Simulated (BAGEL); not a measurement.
# InNH4 (SMILES [NH2][InH2]), step by step

Aim: the energy (HF/x2c-SVPall), then a single-point energy (NEVPT2(2,2)/x2c-SVPall), then the energy (CASPT2(2,2)/x2c-SVPall) of InNH4. 

The calculation is run with BAGEL 1.2.2.

1 further run of the same task is left out (set aside as unsound or not needed).

### 1 Starting point

InNH4: 6 atoms, total charge 0, spin state singlet. SMILES: `[NH2][InH2]`. At this shape a bond of the SMILES string is far longer than usual.

Bond lengths: N1–In2 2.007 Å, N1–H4 1.006 Å, In2–H5 1.712 Å, In2–H6 1.712 Å. Angles: N1–In2–H5 115.0°, N1–In2–H6 115.0°, In2–N1–H4 124.3°, H5–In2–H6 130.0°.

### 2 The energy at HF/x2c-SVPall (DKH2, density fitting with AutoAux) (run 1)

input.json

```json
{ "bagel" : [

{
  "title" : "molecule",
  "basis" : "x2c-svpall.json",
  "df_basis" : "x2c-svpall-autoaux.json",
  "angstrom" : true,
  "dkh" : true,
  "geometry" : [
    { "atom" : "N", "xyz" : [    0.818250,   -0.174170,   -1.253654 ] },
    { "atom" : "In", "xyz" : [    1.005750,    1.822230,   -1.338554 ] },
    { "atom" : "H", "xyz" : [   -0.598000,   -1.552900,    0.753400 ] },
    { "atom" : "H", "xyz" : [    1.222350,   -0.810970,   -1.919554 ] },
    { "atom" : "H", "xyz" : [    1.922950,    2.406830,   -2.660954 ] },
    { "atom" : "H", "xyz" : [    0.223050,    2.676630,   -0.078154 ] }
  ]
},
{ "title" : "hf" },
{ "title" : "print", "file" : "orbitals.molden", "orbitals" : true }

]}
```

The basis set x2c-SVPall is read from a file made from the Basis Set Exchange's data (not shown).

Started as:

```sh
$ BAGEL_NUM_THREADS=1 BAGEL input.json > input.out
```

The program printed:

```text
* using 1 threads per process

  ===============================================================
  ===============================================================

  *** Geometry ***

  { "atom" : "N", "xyz" : [      1.546268,     -0.329134,     -2.369063 ] },
  { "atom" : "In", "xyz" : [      1.900592,      3.443516,     -2.529500 ] },
  { "atom" : "H", "xyz" : [     -1.130056,     -2.934556,      1.423720 ] },
  { "atom" : "H", "xyz" : [      2.309907,     -1.532511,     -3.627431 ] },
  { "atom" : "H", "xyz" : [      3.633849,      4.548250,     -5.028474 ] },
  { "atom" : "H", "xyz" : [      0.421503,      5.058098,     -0.147690 ] },

  Number of auxiliary basis functions:      566

  Since a DF basis is specified, we compute 2- and 3-index integrals:
    o Being stored without compression. Storage requirement is 0.022 GB

  Number of basis functions:       70
  Number of electrons      :       60

    * METHOD: MOLECULE                             0.28

  *** RHF ***

  === Nuclear Repulsion ===
   144.5512668562

      * DIIS with orbital gradients will be used.

  === RHF iteration (x2c-svpall.json) ===
      0      -5932.15288557          0.02665354           0.11
      1      -5931.46406040          0.04849380           0.10
      2      -5932.57397867          0.00629665           0.10
      3      -5932.58902159          0.00338220           0.10
      4      -5932.59402516          0.00106450           0.10
      5      -5932.59457049          0.00006980           0.10
      6      -5932.59457471          0.00002572           0.10
      7      -5932.59457530          0.00001075           0.10
      8      -5932.59457547          0.00000335           0.10
      9      -5932.59457549          0.00000200           0.10
     10      -5932.59457550          0.00000099           0.10
     11      -5932.59457550          0.00000088           0.10
     12      -5932.59457550          0.00000078           0.10
     13      -5932.59457551          0.00000050           0.10
     14      -5932.59457552          0.00000019           0.10
     15      -5932.59457552          0.00000007           0.10
     16      -5932.59457552          0.00000002           0.10
     17      -5932.59457552          0.00000001           0.10
    * SCF iteration converged.

    * Permanent dipole moment:
           (   -0.508243,    -0.623934,     0.698925) a.u.

    * METHOD: HF                                   2.24

    * METHOD: PRINT                                0.01

  ===============================================================
```

It took 2.7 s on 1 thread of Arm Neoverse V1, shared host; peak memory 0.14 GiB.

### 3 A single-point energy at NEVPT2(2,2)/x2c-SVPall (DKH2, density fitting with AutoAux) (run 2)

job.json

```json
{ "bagel": [

{
  "title": "molecule",
  "basis": "x2c-svpall.json",
  "df_basis": "x2c-svpall-autoaux.json",
  "angstrom": true,
  "dkh": true,
  "geometry": [
    { "atom": "N", "xyz": [    0.818250,   -0.174170,   -1.253654 ] },
    { "atom": "In", "xyz": [    1.005750,    1.822230,   -1.338554 ] },
    { "atom": "H", "xyz": [   -0.598000,   -1.552900,    0.753400 ] },
    { "atom": "H", "xyz": [    1.222350,   -0.810970,   -1.919554 ] },
    { "atom": "H", "xyz": [    1.922950,    2.406830,   -2.660954 ] },
    { "atom": "H", "xyz": [    0.223050,    2.676630,   -0.078154 ] }
  ]
},
{
  "title": "hf"
},
{
  "title": "nevpt2",
  "nstate": 1,
  "nact": 2,
  "nclosed": 29,
  "active": [30, 31],
  "maxiter": 200,
  "natocc": true,
  "ncore": 19
},
{
  "title": "print",
  "file": "orbitals.molden",
  "orbitals": true
}

]}
```

The basis set x2c-SVPall is read from a file made from the Basis Set Exchange's data (not shown).

Started as:

```sh
$ BAGEL_NUM_THREADS=1 BAGEL job.json > job.out
```

The program printed:

```text
* using 1 threads per process

  ===============================================================
  ===============================================================

  *** Geometry ***

  { "atom" : "N", "xyz" : [      1.546268,     -0.329134,     -2.369063 ] },
  { "atom" : "In", "xyz" : [      1.900592,      3.443516,     -2.529500 ] },
  { "atom" : "H", "xyz" : [     -1.130056,     -2.934556,      1.423720 ] },
  { "atom" : "H", "xyz" : [      2.309907,     -1.532511,     -3.627431 ] },
  { "atom" : "H", "xyz" : [      3.633849,      4.548250,     -5.028474 ] },
  { "atom" : "H", "xyz" : [      0.421503,      5.058098,     -0.147690 ] },

  Number of auxiliary basis functions:      566

[... 21 lines left out ...]
    * SCF iteration converged.
[... 1 line left out ...]
    * Permanent dipole moment:
[... 28 lines left out ...]
    * Second-order optimization converged. *

     guess   0:   closed 1.                   open ..

  === FCI iteration ===

      0  0     -5932.57346437     1.09e-01      0.00
      1  0     -5932.74173192     3.55e-04      0.00
      2  0 *   -5932.74173306     2.00e-16      0.00

     * ci vector, state   0, <S^2> = 0.0000
       2.     0.7912604281
       .2    -0.6114793005

  === DF-NEVPT2 calculation ===

    * 3-index integral transformation done
    * assembly done

      NEVPT2 correlation energy:   -0.2537164617      0.07

          (+0)     -0.1791355143
          (+0)'    -0.0296642428
          (+1)     -0.0090060396
          (+1)'    -0.0001699903
          (+2)     -0.0000760568
          (-1)     -0.0353941483
          (-1)'    -0.0001374727
          (-2)     -0.0001329968

      NEVPT2 total energy:       -5932.9954495171

    * METHOD: NEVPT2                               4.82

    * METHOD: PRINT                                0.01

  ===============================================================
```

Wall time 7.5 s (1 thread of Arm Neoverse V1, shared host); peak memory 0.14 GiB.

### 4 A single-point energy at CASPT2(2,2)/x2c-SVPall (DKH2, density fitting with AutoAux) (run 3)

calc.json

```json
{ "bagel": [

{
  "title": "molecule",
  "basis": "x2c-svpall.json",
  "df_basis": "x2c-svpall-autoaux.json",
  "angstrom": "true",
  "dkh": "true",
  "geometry": [
    { "atom": "N", "xyz": [    0.818250,   -0.174170,   -1.253654 ] },
    { "atom": "In", "xyz": [    1.005750,    1.822230,   -1.338554 ] },
    { "atom": "H", "xyz": [   -0.598000,   -1.552900,    0.753400 ] },
    { "atom": "H", "xyz": [    1.222350,   -0.810970,   -1.919554 ] },
    { "atom": "H", "xyz": [    1.922950,    2.406830,   -2.660954 ] },
    { "atom": "H", "xyz": [    0.223050,    2.676630,   -0.078154 ] }
  ]
},
{ "title": "hf", "charge": 0 },
{ "title": "casscf", "nstate": 1, "nact": 2, "nclosed": 29, "charge": 0, "active": [30, 31], "maxiter": 200, "natocc": "true" },
{ "title": "print", "file": "orbitals.molden", "orbitals": "true" },
{ "title": "smith", "method": "caspt2", "ms": "true", "xms": "true", "sssr": "true", "shift": 0.2, "shift_imag": "true", "ncore": 19 }

]}
```

The basis set x2c-SVPall is read from a file made from the Basis Set Exchange's data (not shown).

Started as:

```sh
$ BAGEL_NUM_THREADS=1 BAGEL calc.json > calc.out
```

The program printed:

```text
* using 1 threads per process

  ===============================================================
  ===============================================================

  *** Geometry ***

  { "atom" : "N", "xyz" : [      1.546268,     -0.329134,     -2.369063 ] },
  { "atom" : "In", "xyz" : [      1.900592,      3.443516,     -2.529500 ] },
  { "atom" : "H", "xyz" : [     -1.130056,     -2.934556,      1.423720 ] },
  { "atom" : "H", "xyz" : [      2.309907,     -1.532511,     -3.627431 ] },
  { "atom" : "H", "xyz" : [      3.633849,      4.548250,     -5.028474 ] },
  { "atom" : "H", "xyz" : [      0.421503,      5.058098,     -0.147690 ] },

  Number of auxiliary basis functions:      566

[... 21 lines left out ...]
    * SCF iteration converged.
[... 1 line left out ...]
    * Permanent dipole moment:
[... 27 lines left out ...]
    * Second-order optimization converged. *
[... 9 lines left out ...]
     * ci vector, state   0, <S^2> = 0.0000
[... 16 lines left out ...]
    * Zeroth order energy : state  0       -0.3670988278
[... 4 lines left out ...]
       #      aibj      arbs      arbi      airj      risj      airs      arst      rist         Etot      error   time
[... 2 lines left out ...]
       0  -0.17734  -0.00017  -0.03924  -0.01010  -0.00013  -0.00857   0.00000   0.00000   -0.2355458  0.0006650   0.03
       1  -0.17735  -0.00017  -0.03932  -0.01010  -0.00013  -0.00863  -0.00000  -0.00000   -0.2357143  0.0000766   0.02
       2  -0.17735  -0.00017  -0.03932  -0.01010  -0.00013  -0.00863  -0.00000  -0.00000   -0.2357170  0.0000100   0.02
       3  -0.17735  -0.00017  -0.03932  -0.01010  -0.00013  -0.00863  -0.00000  -0.00000   -0.2357171  0.0000017   0.02
       4  -0.17735  -0.00017  -0.03932  -0.01010  -0.00013  -0.00863   0.00000  -0.00000   -0.2357171  0.0000002   0.03

      ------------------------------------------------------------------------------------------------------------------

    * CASPT2 energy : state  0    -5932.9793062053
        w/o shift correction      -5932.9774501593
        reference weight              0.9163076236

    * METHOD: SMITH                                0.32

  ===============================================================
```

It took 7.5 s on 1 thread of Arm Neoverse V1, shared host; peak memory 0.14 GiB.

### 5 What came out

```
                                   quantity           value
         run 1, HF/x2c-SVPall: total energy  -5932.59458 Eh
        run 1, HF/x2c-SVPall: dipole moment          2.71 D
          run 1, HF/x2c-SVPall: HOMO energy        -8.19 eV
          run 1, HF/x2c-SVPall: LUMO energy        -1.66 eV
        run 1, HF/x2c-SVPall: HOMO–LUMO gap         6.53 eV
run 2, NEVPT2(2,2)/x2c-SVPall: total energy  -5932.99545 Eh
run 3, CASPT2(2,2)/x2c-SVPall: total energy  -5932.97931 Eh
```
